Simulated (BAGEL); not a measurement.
# C5H12Si (vinyltrimethylsilane): a chain of runs, part 2 of 2

BAGEL 1.2.2. The steps go on from the part before.

## Step 5: Bond 3-2 at 5.234 A: a single-point energy at RI-MP2/def2-SV(P) (density fitting with svp-jkfit) (run 8)

Contents of job.json:

```json
{ "bagel" : [

{
  "title" : "molecule",
  "basis" : "def2-sv_p_.json",
  "df_basis" : "svp-jkfit",
  "angstrom" : true,
  "geometry" : [
    { "atom" : "C", "xyz" : [   -5.793469,   -0.662603,   -0.028687 ] },
    { "atom" : "C", "xyz" : [   -4.929999,   -0.060293,   -0.842037 ] },
    { "atom" : "Si", "xyz" : [    0.250010,    0.097990,   -0.111240 ] },
    { "atom" : "C", "xyz" : [    0.693770,   -0.817270,    1.461280 ] },
    { "atom" : "C", "xyz" : [    0.791320,    1.889350,    0.012330 ] },
    { "atom" : "C", "xyz" : [    1.095130,   -0.702450,   -1.581740 ] },
    { "atom" : "H", "xyz" : [   -6.863839,   -0.672083,   -0.217797 ] },
    { "atom" : "H", "xyz" : [   -5.468229,   -1.178313,    0.870963 ] },
    { "atom" : "H", "xyz" : [   -5.338989,    0.434897,   -1.724287 ] },
    { "atom" : "H", "xyz" : [    0.218540,   -0.365270,    2.335650 ] },
    { "atom" : "H", "xyz" : [    1.775050,   -0.792910,    1.621980 ] },
    { "atom" : "H", "xyz" : [    0.389440,   -1.865980,    1.413780 ] },
    { "atom" : "H", "xyz" : [    0.321910,    2.383320,    0.866720 ] },
    { "atom" : "H", "xyz" : [    1.875770,    1.963820,    0.132240 ] },
    { "atom" : "H", "xyz" : [    0.516990,    2.446350,   -0.887640 ] },
    { "atom" : "H", "xyz" : [    0.807560,   -1.752570,   -1.676110 ] },
    { "atom" : "H", "xyz" : [    0.825840,   -0.197420,   -2.513330 ] },
    { "atom" : "H", "xyz" : [    2.183160,   -0.657310,   -1.481070 ] }
  ]
},
{ "title" : "hf" },
{ "title" : "mp2", "ncore" : 10 }

]}
```

The basis set def2-SV(P) is read from a file made from the Basis Set Exchange's data (not shown).

Started as:

```console
$ BAGEL_NUM_THREADS=1 BAGEL job.json > job.out
```

What it wrote:

```text
* using 1 threads per process

  ===============================================================
  ===============================================================

  *** Geometry ***

  { "atom" : "C", "xyz" : [    -10.948070,     -1.252138,     -0.054211 ] },
  { "atom" : "C", "xyz" : [     -9.316348,     -0.113937,     -1.591219 ] },
  { "atom" : "Si", "xyz" : [      0.472450,      0.185174,     -0.210213 ] },
  { "atom" : "C", "xyz" : [      1.311035,     -1.544416,      2.761419 ] },
  { "atom" : "C", "xyz" : [      1.495378,      3.570354,      0.023300 ] },
  { "atom" : "C", "xyz" : [      2.069496,     -1.327438,     -2.989055 ] },
  { "atom" : "H", "xyz" : [    -12.970776,     -1.270053,     -0.411577 ] },
  { "atom" : "H", "xyz" : [    -10.333455,     -2.226689,      1.645882 ] },
  { "atom" : "H", "xyz" : [    -10.089227,      0.821836,     -3.258430 ] },
  { "atom" : "H", "xyz" : [      0.412981,     -0.690260,      4.413739 ] },
  { "atom" : "H", "xyz" : [      3.354358,     -1.498383,      3.065098 ] },
  { "atom" : "H", "xyz" : [      0.735935,     -3.526191,      2.671657 ] },
  { "atom" : "H", "xyz" : [      0.608322,      4.503822,      1.637863 ] },
  { "atom" : "H", "xyz" : [      3.544692,      3.711082,      0.249897 ] },
  { "atom" : "H", "xyz" : [      0.976970,      4.622932,     -1.677396 ] },
  { "atom" : "H", "xyz" : [      1.526067,     -3.311877,     -3.167389 ] },
  { "atom" : "H", "xyz" : [      1.560611,     -0.373070,     -4.749505 ] },
  { "atom" : "H", "xyz" : [      4.125574,     -1.242136,     -2.798817 ] },

  Number of auxiliary basis functions:      719

  Since a DF basis is specified, we compute 2- and 3-index integrals:
    o Being stored without compression. Storage requirement is 0.072 GB

  Number of basis functions:      112
  Number of electrons      :       56

    * METHOD: MOLECULE                             0.64

  *** RHF ***

  === Nuclear Repulsion ===
   245.1966241789

      * DIIS with orbital gradients will be used.

  === RHF iteration (def2-sv_p_.json) ===
      0       -484.34900129          0.01525658           0.19
      1       -484.12811777          0.01731913           0.19
      2       -484.59486647          0.00803819           0.19
      3       -484.68781071          0.00322554           0.19
      4       -484.71902903          0.00128779           0.19
      5       -484.71877726          0.00151984           0.19
      6       -484.72033066          0.00103270           0.19
      7       -484.72169235          0.00013605           0.19
      8       -484.72172227          0.00003230           0.19
      9       -484.72172465          0.00001909           0.19
     10       -484.72172542          0.00000356           0.19
     11       -484.72172544          0.00000104           0.19
     12       -484.72172544          0.00000076           0.19
     13       -484.72172544          0.00000018           0.19
     14       -484.72172544          0.00000005           0.19
     15       -484.72172544          0.00000002           0.19
     16       -484.72172544          0.00000001           0.19
     17       -484.72172544          0.00000000           0.19
    * SCF iteration converged.

    * Permanent dipole moment:
           (   -3.384788,    -0.198982,    -0.322035) a.u.

    * METHOD: HF                                   3.77

  *** RHF ***

  === Nuclear Repulsion ===
   245.1966241789

      * DIIS with orbital gradients will be used.

  === RHF iteration (def2-sv_p_.json) ===
      0       -484.72172544          0.00000000           0.19
    * SCF iteration converged.

    * Permanent dipole moment:
           (   -3.384788,    -0.198982,    -0.322034) a.u.

  === DF-MP2 calculation ===

    * freezing 10 orbitals
    * 3-index integral transformation done
    * assembly done

      MP2 correlation energy:   -0.7993491084      0.16

      MP2 total energy:       -485.5210745503

    * METHOD: MP2                                  0.58

  ===============================================================
```

Wall time 5.4 s (1 thread of Arm Neoverse V1, shared host); peak memory 0.25 GiB.

## Step 6: The series

```
run              partner  energy (Eh)  correlation energy (mEh)  wall time
  1  bond 3-2 at 1.589 A  -485.672460                    -721.7      4.2 s
  2  bond 3-2 at 1.869 A  -485.721651                    -717.0      4.5 s
  3  bond 3-2 at 2.150 A  -485.704197                    -716.6      4.5 s
  4  bond 3-2 at 2.523 A  -485.657377                    -719.8      4.5 s
  5  bond 3-2 at 2.991 A  -485.603191                    -727.0      4.8 s
  6  bond 3-2 at 3.551 A  -485.557403                    -739.0      4.8 s
  7  bond 3-2 at 4.299 A  -485.525402                    -761.2      4.8 s
  8  bond 3-2 at 5.234 A  -485.521075                    -799.3      5.4 s
```

## Step 7: Results

This closing draws on all 2 parts.

| quantity | value |
| --- | --- |
| bond 3-2 at 5.234 A: total energy | -485.52107 Eh |
| bond 3-2 at 5.234 A: correlation energy (10 core orbitals frozen) | -799.3 mEh |

What this shows: The lowest energy is that of run 2; the highest lies 5.458 eV above it. In runs 6, 7, 8 a closed-shell determinant meets a far-stretched bond, which it describes badly. All runs together took 38 s, the longest 5.4 s.
